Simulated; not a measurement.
**C2H6FGeN: energies of removing a hydrogen from a Python script**

The task is energies of removing a hydrogen, for C2H6FGeN. SMILES: C=N[CH](F)[GeH3].

All numbers are computed with the Python package of the program. Level of theory: B3LYP+D4/def2-TZVP.

### Step 1. The system

Bond lengths: C1–N2 1.222 Å, N2–C3 1.431 Å, C3–F4 1.460 Å, C3–Ge5 1.961 Å, C1–H6 1.127 Å, C1–H7 1.104 Å, C3–H8 1.074 Å, Ge5–H9 1.609 Å, Ge5–H10 1.523 Å, Ge5–H11 1.542 Å. Angles (14 of 16 angles, heavy atoms first): C1–N2–C3 121.0°, N2–C3–F4 109.9°, N2–C3–Ge5 111.4°, F4–C3–Ge5 104.8°, N2–C1–H6 122.0°, N2–C1–H7 123.2°, N2–C3–H8 114.6°, F4–C3–H8 107.6°, Ge5–C3–H8 108.1°, C3–Ge5–H9 108.5°, C3–Ge5–H10 110.2°, C3–Ge5–H11 108.1°, H6–C1–H7 114.5°, H9–Ge5–H10 109.3°.

No structure file is read: the coordinates are typed or built in the script.

### Step 2. The script

c2h6fgen.py reads:

```python
"""X-H bond energies of C2H6FGeN without relaxation."""

import dft
from ase import Atoms


def total_energy(molecule, charge=0, unpaired=0):
    calc = (
        molecule.calculation()
        .basis(gaussian="def2-TZVP")
        .functional("b3lyp", dispersion="d4")
        .scf(lower_state_search="off")
    )
    if charge:
        calc = calc.charge(charge)
    if unpaired:
        calc = calc.spin("collinear", total=unpaired)
    return calc.run(threads=1, backend="cpu").report["free_energy_ev"]

def without(molecule, index):
    rest = dft.Crystal.molecule()
    for i, site in enumerate(molecule.cartesian_sites):
        if i != index:
            rest = rest.atom(site.symbol, site.position_ang)
    return rest

atoms = Atoms(["C", "N", "C", "F", "Ge", "H", "H", "H", "H", "H", "H"], positions=[
    [-1.7781, -0.1089, 0.6662],
    [-0.6932, -0.5005, 1.0702],
    [0.346, -0.862, 0.1554],
    [1.428, -1.5294, 0.8725],
    [1.1772, 0.7234, -0.6447],
    [-2.5966, 0.2144, 1.3699],
    [-2.0059, 0.0462, -0.4033],
    [0.0339, -1.513, -0.6401],
    [1.7171, 1.6697, 0.5387],
    [2.3437, 0.3135, -1.5346],
    [0.0934, 1.4896, -1.4295],
])
geometry = dft.Crystal.molecule_from_ase(atoms)

whole = total_energy(geometry, 0)
hydrogen = total_energy(dft.Crystal.molecule().atom("H", (0, 0, 0)), 0, 1)
print(f"E(molecule) = {whole:.5f} eV, E(H) = {hydrogen:.5f} eV")
for index in [6, 7, 10]:
    radical = total_energy(without(geometry, index), 0, 1)
    print(f"H{index}: homolysis {(radical + hydrogen - whole):.3f} eV")
```

### Step 3. What the engine is handed

The package turns the script's settings into the engine's input (first run):

```yaml
crystal:
  periodic: [false, false, false]
  atoms:
    - { symbol: C, position_ang: [-1.7781, -0.1089, 0.6662] }
    - { symbol: "N", position_ang: [-0.6932, -0.5005, 1.0702] }
    - { symbol: C, position_ang: [0.346, -0.862, 0.1554] }
    - { symbol: F, position_ang: [1.428, -1.5294, 0.8725] }
    - { symbol: Ge, position_ang: [1.1772, 0.7234, -0.6447] }
    - { symbol: H, position_ang: [-2.5966, 0.2144, 1.3699] }
    - { symbol: H, position_ang: [-2.0059, 0.0462, -0.4033] }
    - { symbol: H, position_ang: [0.0339, -1.513, -0.6401] }
    - { symbol: H, position_ang: [1.7171, 1.6697, 0.5387] }
    - { symbol: H, position_ang: [2.3437, 0.3135, -1.5346] }
    - { symbol: H, position_ang: [0.0934, 1.4896, -1.4295] }
basis:
  gaussian:
    orbitals: def2-TZVP
hamiltonian:
  xc: b3lyp
  dispersion: d4
scf:
  lower_state_search: "off"
```

### Step 4. Launch

The run is started by

```
> python c2h6fgen.py
```

Standard output:

```text
E(molecule) = -62899.66567 eV, E(H) = -13.66431 eV
H6: homolysis 4.382 eV
H7: homolysis 4.332 eV
H10: homolysis 3.831 eV
```

Wall time 52 s (1 thread of Arm Neoverse V1, shared host); peak memory 0.6 GiB.

### Step 5. Inputs of later runs

The engine's inputs for some of the other runs:

Run 2, against run 1:

```diff
@@ -4,11 +4 @@
-    - { symbol: C, position_ang: [-1.7781, -0.1089, 0.6662] }
-    - { symbol: "N", position_ang: [-0.6932, -0.5005, 1.0702] }
-    - { symbol: C, position_ang: [0.346, -0.862, 0.1554] }
-    - { symbol: F, position_ang: [1.428, -1.5294, 0.8725] }
-    - { symbol: Ge, position_ang: [1.1772, 0.7234, -0.6447] }
-    - { symbol: H, position_ang: [-2.5966, 0.2144, 1.3699] }
-    - { symbol: H, position_ang: [-2.0059, 0.0462, -0.4033] }
-    - { symbol: H, position_ang: [0.0339, -1.513, -0.6401] }
-    - { symbol: H, position_ang: [1.7171, 1.6697, 0.5387] }
-    - { symbol: H, position_ang: [2.3437, 0.3135, -1.5346] }
-    - { symbol: H, position_ang: [0.0934, 1.4896, -1.4295] }
+    - { symbol: H, position_ang: [0.0, 0.0, 0.0] }
@@ -20,0 +11,3 @@
+magnetization:
+  spin_polarized: true
+  initial_magnetization: 1.0
```

Run 3, against run 1:

```diff
@@ -10 +9,0 @@
-    - { symbol: H, position_ang: [-2.0059, 0.0462, -0.4033] }
@@ -20,0 +20,3 @@
+magnetization:
+  spin_polarized: true
+  initial_magnetization: 1.0
```

Run 5, against run 1:

```diff
@@ -14 +13,0 @@
-    - { symbol: H, position_ang: [0.0934, 1.4896, -1.4295] }
@@ -20,0 +20,3 @@
+magnetization:
+  spin_polarized: true
+  initial_magnetization: 1.0
```

### Step 6. What the script built

Run 5 starts from these 10 atoms:

```xyz
10

C    -1.778   -0.109    0.666
N    -0.693   -0.500    1.070
C     0.346   -0.862    0.155
F     1.428   -1.529    0.873
Ge    1.177    0.723   -0.645
H    -2.597    0.214    1.370
H    -2.006    0.046   -0.403
H     0.034   -1.513   -0.640
H     1.717    1.670    0.539
H     2.344    0.314   -1.535
```

### Step 7. The engine's runs

The 5 runs, in the order started:

| run | system | unpaired or total moment | energy (eV) | <S²> | SCF cycles | CPU time (s) |
| --- | --- | --- | --- | --- | --- | --- |
| 1 | C2H6FGeN | not set | -62899.6657 | 0.00 | 18 | 6.1 |
| 2 | H | 1 | -13.6643 | 0.75 | 7 | 0.05 |
| 3 | C2H5FGeN | 1 | -62881.6195 | 0.75 | 26 | 15 |
| 4 | C2H5FGeN | 1 | -62881.6699 | 0.76 | 27 | 15 |
| 5 | C2H5FGeN | 1 | -62882.1705 | 0.75 | 26 | 15 |

Totals carry meaning only in balanced differences at one level of theory.

### Step 8. What came out

| quantity | value |
| --- | --- |
| weakest bond to hydrogen among those tried (homolysis) | H10 (counted from 0), 3.831 eV |
| runs compared | 5 |

In words: The fragments aren't relaxed and zero-point energy is left out, so these aren't bond dissociation enthalpies. All 5 runs converged, in 7 to 27 cycles. Reading the output:
- The geometry is a force-field or estimated start, not a minimum of this method, and the basis set is short of its limit. All parts are taken at fixed geometry, without zero-point energy.
- b3lyp holds the VWN-RPA fit, as in Gaussian; the form of ORCA and Turbomole is b3lyp5.
